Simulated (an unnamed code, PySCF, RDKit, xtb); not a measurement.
**Which structure has the formula CH2LiS2?**

Task: start from the formula CH2LiS2 (odd number of electrons), draw up candidate structures, narrow them down in stages, and characterise the one that lies lowest at 298.15 K.

The funnel: GFN2-xTB relaxations, single points with a density functional, relaxations at B3LYP-D3(BJ)/def2-SVP, harmonic vibrations, and a last energy at a higher level. All values are calculated.

6 further runs of the same task are left out: 1 that didn't finish, 5 set aside as unsound or not needed.

## Step 1: Drawing up candidates

All bonding patterns within simple valence rules are listed by program: one Lewis structure each, at most two rings and one unusual centre or charged pair. O–O, O–halogen and N–halogen bonds and N–N–N chains are not drawn. That gives 50 candidates.

c055 S[S@+]1[Li-][CH]1; c060 [LiH-][SH+][C]=S; c117 [CH2][Li-][S+]=S; c172 [Li][S]S[CH2]; c174 [S][Li-][CH+]S; c210 [Li][CH]SS; c212 [LiH-]/[S+]=[C]/S; c239 [Li]/[CH]=[SH]\[S]; c264 [LiH-]/[S+]=C\[S]; c284 S[C]1[Li-][SH+]1; c307 [Li]/[C]=[SH]/S; c315 [Li][C](S)S; c368 [Li-]1[S][CH][SH+]1; c377 [Li][S@](=[CH])S; c384 [Li][CH]1S[SH]1; c388 [S][S@+]1[Li-][CH2]1; c389 [Li][CH2]S[S]; c436 [Li][S@](=C)[S]; c458 [Li]/[SH]=[C]\S; c528 [LiH-]/[S+]=C/[S]; c540 [Li][S]1CS1; c545 [Li][C]1=[SH][SH]1; c546 S=[C][Li-][SH2+]; c548 [S][C@@H]1[Li-][SH+]1; c570 [Li]/[CH]=[SH]/[S]; c589 [Li]/[SH]=C/[S]; c628 [S][CH+][Li-][SH]; c670 [Li][C](=S)[SH2]; c673 [Li][SH]=[SH]#[C]; c717 [Li][S@@]1=C[SH]1; c743 [Li][CH]([S])S; c762 [Li][S@@H]1[CH]S1; c785 [Li]/[SH]=[C]/S; c792 [Li-]1[CH]S[SH+]1; c793 [Li]/[C]=[SH]\S; c795 [Li][S@@H]1[C]=[SH]1; c814 [Li][S]#C[SH2]; c835 [Li][SH]S#C; c849 [Li][C]#S[SH2]; c887 [Li][S]C[S]; and 10 more.

Candidates are built by distance geometry, with a force field where one applies, in up to four conformers (letters a to d). 9 starts with atoms placed at random are added, to find patterns that the rules miss.

## Step 2: Search with GFN2-xTB

All 113 starts are relaxed the same way. One of them, c172a (enumerated, embedded by distance geometry and UFF), in full:

Contents of start.xyz:

```xyz
6
c172a
C      0.356371     0.063261    -1.329567
Li    -2.374846     1.709099    -3.248798
S     -2.038897     1.613284    -0.989476
S      0.135781     1.841716    -1.171148
H      1.432761    -0.150540    -1.315973
H     -0.098708    -0.349500    -2.274119
```

Launch:

```sh
$ xtb start.xyz --gfn 2 --opt --uhf 1
```

What it wrote, cut to the lines that bear on the results:

```text
* xtb version 6.7.1
[...]
          :  # basis functions                  30          :
[...]
          :  # electrons                        19          :
[...]
          :  Hamiltonian                  GFN2-xTB          :
[...]
          :  net charge                          0          :
          :  unpaired electrons                  1          :
[...]
   *** convergence criteria satisfied after 14 iterations ***
[...]
   *** GEOMETRY OPTIMIZATION CONVERGED AFTER 26 ITERATIONS ***
[...]
   *** convergence criteria satisfied after 3 iterations ***
[...]
         ::                     SUMMARY                     ::
         :::::::::::::::::::::::::::::::::::::::::::::::::::::
         :: total energy              -9.905419358155 Eh    ::
         :: gradient norm              0.000186115219 Eh/a0 ::
         :: HOMO-LUMO gap              2.421966134052 eV    ::
         ::.................................................::
         :: SCC energy                -9.966954038759 Eh    ::
         :: -> isotropic ES            0.039490698938 Eh    ::
         :: -> anisotropic ES         -0.003902697301 Eh    ::
         :: -> anisotropic XC          0.006757043368 Eh    ::
         :: -> dispersion             -0.003811234261 Eh    ::
         :: repulsion energy           0.061534680604 Eh    ::
         :: add. restraining           0.000000000000 Eh    ::
         :: total charge               0.000000000938 e     ::
         :::::::::::::::::::::::::::::::::::::::::::::::::::::
[...]
        10        1.0000           -0.3279818              -8.9248 (HOMO)
        11                         -0.2389762              -6.5029 (LUMO)
[...]
          | TOTAL ENERGY               -9.905419358155 Eh   |
          | GRADIENT NORM               0.000186115219 Eh/α |
          | HOMO-LUMO GAP               2.421966134052 eV   |
           -------------------------------------------------
[...]
```

## Step 3: What the search left

113 of the 113 relaxations converged; 79 ended on a minimum already found. 34 distinct structures remain, the lowest 22 here:

| label | start | SMILES after | spin | energy (kcal/mol) | note |
| --- | --- | --- | --- | --- | --- |
| c887a | drawn | [Li]1[S][CH2][S]1 ‡ | doublet | 0.0 | bonds changed |
| c172a | drawn and random | [Li]1[CH2][S][S]1 ‡ | doublet | 7.9 | bonds changed |
| c264a | drawn | [LiH]1[S][CH][S]1 ‡ | doublet | 8.4 | bonds changed |
| c528b | drawn | [S][C]1[H][LiH][S]1 ‡ | doublet | 17.0 | bonds changed |
| c743b | drawn | [Li]1[S][CH][SH]1 ‡ | doublet | 20.1 | bonds changed |
| c908a | drawn | [LiH]12[CH]3[S]1[S]23 ‡ | doublet | 28.7 | bonds changed |
| c060a | drawn and random | [LiH]1[S][C][SH]1 ‡ | doublet | 28.7 | bonds changed |
| c212a | drawn | [SH][C]1[LiH][S]1 ‡ | doublet | 31.4 | bonds changed |
| c814a | drawn and random | [S]1[LiH]2[SH][C]12 ‡ | doublet | 32.4 | bonds changed |
| c912a | drawn | [CH2][S][Li][S] ‡ | doublet | 37.6 |  |
| c602 | random and drawn | [SH][Li]1[CH][S]1 ‡ | doublet | 40.6 |  |
| c628a | drawn | [S][CH][Li][SH] ‡ | doublet | 41.5 |  |
| c210c | drawn | [SH][Li]1[CH][S]1 ‡ | doublet | 44.1 | bonds changed |
| c792a | drawn | [SH][Li]1[CH][S]1 ‡ | doublet | 44.1 | bonds changed |
| c792b | drawn | [SH][Li]1[CH][S]1 ‡ | doublet | 44.2 | bonds changed |
| c217 | random | [CH][S][Li][SH] ‡ | doublet | 51.3 |  |
| c835b | drawn | [CH][S][Li][SH] ‡ | doublet | 51.8 | bonds changed |
| c892a | drawn | [CH][S][Li][SH] ‡ | doublet | 51.8 |  |
| c892b | drawn | [CH][S][Li][SH] ‡ | doublet | 51.9 |  |
| c210b | drawn | [SH][S]1[Li][CH]1 ‡ | doublet | 52.5 | bonds changed |
| c055a | drawn | [SH][S]1[Li][CH]1 ‡ | doublet | 54.2 |  |
| c932 | random | [Li][C](S)S | doublet | 57.4 |  |

‡ marks the bonded skeleton alone, with all bonds drawn single: no Lewis structure was assigned that passes a check against the bond lengths.

GFN2-xTB has no spin polarisation, so it can't rank spin states and is rough for open shells.

## Step 4: Second filter: single points

A choice of the minima (the low ones first, few conformers of a pattern, up to a cap) and the lowest that fell apart get a single point at r2SCAN-D4/def2-SVP on the tight-binding geometry, and one at HF/STO-3G for comparison. The first, c887a:

Contents of input.yaml:

```yaml
crystal:
  periodic: [false, false, false]
  atoms:
    - symbol: C
      position_ang: [-0.065265, 0.524891, -1.245190]
    - symbol: Li
      position_ang: [-1.841607, 1.476451, -3.303408]
    - symbol: S
      position_ang: [-1.464259, 1.636948, -1.035034]
    - symbol: S
      position_ang: [0.299088, 0.667482, -3.001802]
    - symbol: H
      position_ang: [-0.329590, -0.496076, -0.978711]
    - symbol: H
      position_ang: [0.782346, 0.882080, -0.661134]
basis:
  gaussian:
    orbitals: def2-SVP
scf:
  lower_state_search: "off"
magnetization:
  spin_polarized: true
  initial_magnetization: 1
hamiltonian:
  xc: {name: r2SCAN}
  dispersion: d4
```

Launch:

```sh
$ dft run input.yaml --threads 1 --pin off --max-ram 2610MiB --events-out events.jsonl --progress --plain --runs-dir runs
```

What it wrote, cut to the lines that bear on the results:

```text
Warning: RAYON_NUM_THREADS=1 ignored (pool sized by the plan → 1); use --threads N
Functional definition: r2SCAN
  name "r2SCAN"
[...]
820 factors; their error is unknown
[...]
mean field -22935.61238381 eV, -842.8682087885 hartree, gradient 3.4e-6 eV, S^2 0.754397; 0 other end points of the search recorded, 0 dependent functions left out
reference -22935.61241461 eV, -842.8682099206 hartree; 22, 21 occupied and 47, 48 virtual orbitals, 820 factors
Total energy: -22935.64339310 eV, -842.8693483590 hartree
Checks for a lower state left out: stability, starts, cluster_reference, orbital_swaps, neighbouring_geometries, increment
```

Wall time 3.9 s (1 thread of Arm Neoverse V1, shared host).

Relative energies in kcal/mol, each column from its lowest structure that stays in one piece:

| label | SMILES | spin | GFN2-xTB | HF/STO-3G | r2SCAN-D4/def2-SVP |
| --- | --- | --- | --- | --- | --- |
| c887a | [Li]1[S][CH2][S]1 ‡ | doublet | 0.0 | 0.0 | 0.0 |
| c743b | [Li]1[S][CH][SH]1 ‡ | doublet | 20.1 | 19.8 | 11.9 |
| c172a | [Li]1[CH2][S][S]1 ‡ | doublet | 7.9 | 38.2 | 12.9 |
| c264a | [LiH]1[S][CH][S]1 ‡ | doublet | 8.4 | 40.4 | 48.1 |
| c528b | [S][C]1[H][LiH][S]1 ‡ | doublet | 17.0 | 66.0 | 63.7 |
| c060a | [LiH]1[S][C][SH]1 ‡ | doublet | 28.7 | 81.8 | 84.7 |
| c908a | [LiH]12[CH]3[S]1[S]23 ‡ | doublet | 28.7 | 84.6 | 97.9 |

‡ marks the bonded skeleton alone, with all bonds drawn single: no Lewis structure was assigned that passes a check against the bond lengths.

## Step 5: Patterns that tight binding lost

Some ordinary bonding patterns rearranged or fell apart under GFN2-xTB. Their starts are relaxed at r2SCAN-D4/def2-SVP instead (label ending in r). The first, c743ar:

Contents of input.yaml:

```yaml
crystal:
  periodic: [false, false, false]
  atoms:
    - {symbol: C, position_ang: [-1.404095, 2.034943, 0.892489]}
    - {symbol: Li, position_ang: [-2.679328, 3.546989, 1.381053]}
    - {symbol: S, position_ang: [-1.776558, 1.456802, -0.695596]}
    - {symbol: S, position_ang: [0.278147, 2.709423, 0.920071]}
    - {symbol: H, position_ang: [-1.458207, 1.232573, 1.660900]}
    - {symbol: H, position_ang: [0.823741, 1.439856, 0.697292]}
basis:
  gaussian:
    orbitals: def2-SVP
magnetization:
  spin_polarized: true
  initial_magnetization: 1
hamiltonian:
  xc: {name: r2SCAN}
  dispersion: d4
relax:
  f_tol: 0.01
```

Launch:

```sh
$ dft run input.yaml --threads 1 --pin off --max-ram 2610MiB --events-out events.jsonl --progress --plain --runs-dir runs
```

What it wrote, cut to the lines that bear on the results:

```text
Warning: RAYON_NUM_THREADS=1 ignored (pool sized by the plan → 1); use --threads N
[...]
[... 2 set-up lines as earlier in the session ...]
[...]
820 factors; their error is unknown
[...]
mean field -22933.78946397 eV, -842.8012177201 hartree, gradient 4.6e-5 eV, S^2 0.754692; 3 other end points of the search recorded, 0 dependent functions left out
[...]
reference -22933.78949842 eV, -842.8012189861 hartree; 22, 21 occupied and 47, 48 virtual orbitals, 820 factors
[...]
Atom 1 at    -1.824902     3.647423     0.497043 Å, force    -0.000086    -0.000074    -0.000251 eV/Å
Atom 2 at    -2.295745     1.626047    -0.336699 Å, force    -0.000637     0.000400    -0.000754 eV/Å
Atom 3 at     0.088374     2.545075     1.410204 Å, force    -0.001071    -0.000388     0.000082 eV/Å
Atom 4 at    -1.551406     0.779943     1.872961 Å, force     0.000305    -0.000114     0.000054 eV/Å
Atom 5 at     0.783262     2.239464     0.274126 Å, force     0.000451    -0.000134    -0.000155 eV/Å
Dipole moment:     0.094685     0.895131     0.175161 e Å
```

Wall time 2.1 min (1 thread of Arm Neoverse V1, shared host).

Energies at r2SCAN-D4/def2-SVP after that relaxation, from the lowest structure of the screen (which was not relaxed at this level):

| label | SMILES | spin | energy (kcal/mol) |
| --- | --- | --- | --- |
| c743ar | [S]1[Li]2[SH][CH]12 ‡ | doublet | 8.4 |

‡ marks the bonded skeleton alone, with all bonds drawn single: no Lewis structure was assigned that passes a check against the bond lengths.

## Step 6: Third filter: density-functional geometries

4 candidates are relaxed at B3LYP-D3(BJ)/def2-SVP (chosen among the lowest in one piece). The first, c887a:

Contents of input.yaml:

```yaml
crystal:
  periodic: [false, false, false]
  atoms:
    - {symbol: C, position_ang: [-0.065265, 0.524891, -1.245190]}
    - {symbol: Li, position_ang: [-1.841607, 1.476451, -3.303408]}
    - {symbol: S, position_ang: [-1.464259, 1.636948, -1.035034]}
    - {symbol: S, position_ang: [0.299088, 0.667482, -3.001802]}
    - {symbol: H, position_ang: [-0.329590, -0.496076, -0.978711]}
    - {symbol: H, position_ang: [0.782346, 0.882080, -0.661134]}
basis:
  gaussian:
    orbitals: def2-SVP
magnetization:
  spin_polarized: true
  initial_magnetization: 1
relax:
  f_tol: 0.003
hamiltonian:
  xc: {name: B3LYP}
  dispersion: d3bj
```

Launch:

```sh
$ dft run input.yaml --threads 1 --pin off --max-ram 2610MiB --events-out events.jsonl --progress --plain --runs-dir runs
```

What it wrote, cut to the lines that bear on the results:

```text
Warning: RAYON_NUM_THREADS=1 ignored (pool sized by the plan → 1); use --threads N
[...]
Functional definition: B3LYP
  name "B3LYP"
[...]
760 factors; integrals over basis functions are off by at most 3.8e-4 eV
[...]
mean field -22938.84430988 eV, -842.9869798810 hartree, gradient 1.1e-5 eV, S^2 0.754355; 4 other end points of the search recorded, 0 dependent functions left out
[...]
Atom 1 at    -1.887964     1.172064    -3.196591 Å, force    -0.000071    -0.000035    -0.000049 eV/Å
Atom 2 at    -1.358632     1.838353    -1.065458 Å, force    -0.000334     0.000359     0.000231 eV/Å
Atom 3 at     0.380416     0.881700    -3.006838 Å, force     0.000283     0.000018    -0.000458 eV/Å
Atom 4 at    -0.457107    -0.472305    -1.104564 Å, force    -0.000166     0.000250    -0.000272 eV/Å
Atom 5 at     0.777228     0.726789    -0.589749 Å, force    -0.000094     0.000302    -0.000236 eV/Å
Dipole moment:    -0.694053    -0.298701    -0.474527 e Å
```

Run time: 34 s. Hardware: 1 thread of Arm Neoverse V1, shared host.

Energy change by step (eV): 0.0000, -0.0925, -0.1232, -0.1266, -0.1270, -0.1270.

After the run. Bond lengths: C1–S3 1.834 Å, Li2–S3 2.295 Å, C1–S4 1.834 Å, Li2–S4 2.295 Å, C1–H5 1.099 Å, C1–H6 1.099 Å. Angles: C1–S3–Li2 81.8°, S3–C1–S4 98.4°, S3–Li2–S4 74.5°, C1–S4–Li2 81.8°, S3–C1–H5 113.1°, S3–C1–H6 111.1°, S4–C1–H5 113.1°, S4–C1–H6 111.1°, H5–C1–H6 109.6°.

## Step 7: Ranking at B3LYP-D3(BJ)/def2-SVP

| label | spin | r2SCAN-D4/def2-SVP (kcal/mol) | B3LYP-D3(BJ)/def2-SVP, relaxed (kcal/mol) | time |
| --- | --- | --- | --- | --- |
| c887a | doublet | 0.0 | 0.0 | 34 s |
| c743ar | doublet | 8.4 | 12.9 | 34 s |
| c743b | doublet | 11.9 | 13.1 | 59 s |
| c172a | doublet | 12.9 | 14.0 | 40 s |

c887a: Bond lengths: C1–S3 1.834 Å, Li2–S3 2.295 Å, C1–S4 1.834 Å, Li2–S4 2.295 Å, C1–H5 1.099 Å, C1–H6 1.099 Å. Angles: C1–S3–Li2 81.8°, S3–C1–S4 98.4°, S3–Li2–S4 74.5°, C1–S4–Li2 81.8°, S3–C1–H5 113.1°, S3–C1–H6 111.1°, S4–C1–H5 113.1°, S4–C1–H6 111.1°, H5–C1–H6 109.6°.

c743ar: Bond lengths: C1–Li2 2.170 Å, C1–S3 1.721 Å, Li2–S3 2.223 Å, C1–S4 1.810 Å, Li2–S4 2.371 Å, C1–H5 1.095 Å, S4–H6 1.366 Å. Some angles: C1–Li2–S3 46.1°, C1–Li2–S4 46.7°, S3–Li2–S4 84.8°, Li2–C1–S3 68.6°, Li2–C1–S4 72.5°, S3–C1–S4 122.6°, C1–S3–Li2 65.3°, C1–S4–Li2 60.8°, Li2–C1–H5 149.6°, S3–C1–H5 121.8°.

c743b: Bond lengths: C1–S3 1.722 Å, Li2–S3 2.231 Å, C1–S4 1.787 Å, Li2–S4 2.399 Å, C1–H5 1.094 Å, S4–H6 1.377 Å. Angles: C1–S3–Li2 79.2°, S3–C1–S4 123.2°, S3–Li2–S4 83.6°, C1–S4–Li2 73.4°, S3–C1–H5 121.6°, S4–C1–H5 115.1°, C1–S4–H6 102.6°, Li2–S4–H6 96.4°.

c172a: Bond lengths: C1–Li2 2.112 Å, Li2–S3 2.254 Å, C1–S4 1.738 Å, S3–S4 2.085 Å, C1–H5 1.096 Å, C1–H6 1.101 Å. Angles: C1–Li2–S3 87.5°, Li2–C1–S4 81.4°, Li2–S3–S4 71.1°, C1–S4–S3 104.1°, Li2–C1–H5 132.6°, Li2–C1–H6 94.9°, S4–C1–H5 112.7°, S4–C1–H6 115.4°, H5–C1–H6 115.5°.

## Step 8: Harmonic analysis of the finalists

The lowest few in one piece go on as finalists (c172a drops out). Harmonic vibrations at B3LYP-D3(BJ)/def2-SVP test each finalist and give the zero-point energy and the thermal terms. The first, c887a:

Contents of input.yaml:

```yaml
crystal:
  periodic: [false, false, false]
  atoms:
    - {symbol: C, position_ang: [-0.073229, 0.545176, -1.262078]}
    - {symbol: Li, position_ang: [-1.887964, 1.172064, -3.196591]}
    - {symbol: S, position_ang: [-1.358632, 1.838353, -1.065458]}
    - {symbol: S, position_ang: [0.380416, 0.881700, -3.006838]}
    - {symbol: H, position_ang: [-0.457107, -0.472305, -1.104564]}
    - {symbol: H, position_ang: [0.777228, 0.726789, -0.589749]}
basis:
  gaussian:
    orbitals: def2-SVP
magnetization:
  spin_polarized: true
  initial_magnetization: 1
hamiltonian:
  xc: {name: B3LYP}
  dispersion: d3bj
scf:
  lower_state_search: "off"
phonons: {}
```

Launch:

```sh
$ dft run input.yaml --threads 1 --pin off --max-ram 2610MiB --events-out events.jsonl --progress --plain --runs-dir runs
```

What it wrote, cut to the lines that bear on the results:

```text
Warning: RAYON_NUM_THREADS=1 ignored (pool sized by the plan → 1); use --threads N
[... 2 set-up lines as earlier in the session ...]
[...]
760 factors; integrals over basis functions are off by at most 3.6e-4 eV
[...]
mean field -22938.96881004 eV, -842.9915551775 hartree, gradient 3.9e-6 eV, S^2 0.754242; 0 other end points of the search recorded, 0 dependent functions left out
[...]
Atom 4 at    -0.457107    -0.472305    -1.104564 Å, force    -0.000161     0.000267    -0.000276 eV/Å
Atom 5 at     0.777228     0.726789    -0.589749 Å, force    -0.000088     0.000305    -0.000229 eV/Å
Dipole moment:    -0.694052    -0.298701    -0.474527 e Å
Vibrations: 162.45 272.69 371.35 484.75 652.90 730.62 885.05 1042.40 1154.26 1454.94 3065.52 3135.53 cm⁻¹, zero-point energy 0.831467 eV
Checks for a lower state left out: stability, starts, cluster_reference, orbital_swaps, neighbouring_geometries, increment
```

Run time: 59 s. Hardware: 1 thread of Arm Neoverse V1, shared host.

## Step 9: Thermal terms of the finalists

At 298.15 K and 1 atm, ideal gas, rigid rotor and harmonic oscillator:

| label | SMILES | spin | point group | lowest mode (cm⁻¹) | zero-point (kcal/mol) | G − E (kcal/mol) |
| --- | --- | --- | --- | --- | --- | --- |
| c887a | [Li]1[S][CH2][S]1 ‡ | doublet | Cs | 162 | 19.2 | 1.1 |
| c743ar | [S]1[Li]2[SH][CH]12 ‡ | doublet | C1 | 133 | 16.4 | -2.2 |
| c743b | [Li]1[S][CH][SH]1 ‡ | doublet | C1 | 83 | 16.0 | -2.9 |

Chiral structures get −RT ln 2 for their mirror image.

‡ marks the bonded skeleton alone, with all bonds drawn single: no Lewis structure was assigned that passes a check against the bond lengths.

## Step 10: The final energy

Single points at CCSD(T)/def2-SVP + MP2/def2-TZVPP - MP2/def2-SVP on the refined geometries decide the order.

c887a, CCSD(T)/def2-SVP:

input.yaml: that of step 8 with these lines changed.

```diff
@@ -15,7 +15,6 @@
   initial_magnetization: 1
-hamiltonian:
-  xc: {name: B3LYP}
-  dispersion: d3bj
+correlation:
+  method: ccsd_t
+  frozen_orbitals: {H: 0, Li: 0, C: 1, S: 5}
 scf:
-  lower_state_search: "off"
-phonons: {}
+  omitted_lower_state_checks: [cluster_reference]
```

Launch:

```sh
$ dft run input.yaml --threads 1 --pin off --max-ram 2610MiB --events-out events.jsonl --progress --plain --runs-dir runs
```

What it wrote, cut to the lines that bear on the results:

```text
Warning: RAYON_NUM_THREADS=1 ignored (pool sized by the plan → 1); use --threads N
Functional definition: HF
  name "HF"
[...]
698 factors; integrals over basis functions are off by at most 1.4e-3 eV
[...]
mean field -22892.24990301 eV, -841.2746670112 hartree, gradient 4.5e-6 eV, S^2 0.774579; 2 other end points of the search recorded, 0 dependent functions left out
11 core orbitals not correlated: weight in the atoms' cores, before any rotation towards them, 1.000 or more for the frozen orbitals, at most 0.000 for the correlated occupied ones
reference -22892.24990301 eV, -841.2746670112 hartree; 11, 10 occupied and 47, 48 virtual orbitals, 698 factors
second order -10.81043270 eV of doubles, -0.00000000 eV of singles
cycle   1  -11.38572708 eV  change   -5.8e-1 eV  update   8.0e-2
[...]
cycle  13  -11.77118712 eV  change   -2.6e-6 eV  update   1.1e-5
perturbative correction -0.42229528 eV, -0.0155190653 hartree
Total energy: -22904.44338541 eV, -841.7227692243 hartree
Checks for a lower state left out: cluster_reference
```

It took 6 s on 1 thread of Arm Neoverse V1, shared host.

## Step 11: c887a at MP2/def2-TZVPP

Contents of input.yaml:

```yaml
crystal:
  periodic: [false, false, false]
  atoms:
    - symbol: C
      position_ang: [-0.073229, 0.545176, -1.262078]
    - symbol: Li
      position_ang: [-1.887964, 1.172064, -3.196591]
    - symbol: S
      position_ang: [-1.358632, 1.838353, -1.065458]
    - symbol: S
      position_ang: [0.380416, 0.881700, -3.006838]
    - symbol: H
      position_ang: [-0.457107, -0.472305, -1.104564]
    - symbol: H
      position_ang: [0.777228, 0.726789, -0.589749]
basis:
  gaussian:
    orbitals: def2-TZVPP
magnetization:
  spin_polarized: true
  initial_magnetization: 1
correlation:
  method: mp2
  frozen_orbitals: {H: 0, Li: 0, C: 1, S: 5}
```

Launch:

```sh
$ dft run input.yaml --threads 1 --pin off --max-ram 2610MiB --events-out events.jsonl --progress --plain --runs-dir runs
```

What it wrote, cut to the lines that bear on the results:

```text
Warning: RAYON_NUM_THREADS=1 ignored (pool sized by the plan → 1); use --threads N
[... 2 set-up lines as earlier in the session ...]
[...]
972 factors; integrals over basis functions are off by at most 1.2e-3 eV
[...]
mean field -22901.12443535 eV, -841.6008000595 hartree, gradient 2.0e-6 eV, S^2 0.785221; 4 other end points of the search recorded, 0 dependent functions left out
11 core orbitals not correlated: weight in the atoms' cores, before any rotation towards them, 1.000 or more for the frozen orbitals, at most 0.000 for the correlated occupied ones
reference -22901.12443535 eV, -841.6008000595 hartree; 11, 10 occupied and 140, 141 virtual orbitals, 972 factors
second order -15.01353877 eV of doubles, -0.00000000 eV of singles
Total energy: -22916.13797412 eV, -842.1525374328 hartree
```

Wall time 13 s (1 thread of Arm Neoverse V1, shared host).

[end of part 1 of 2]
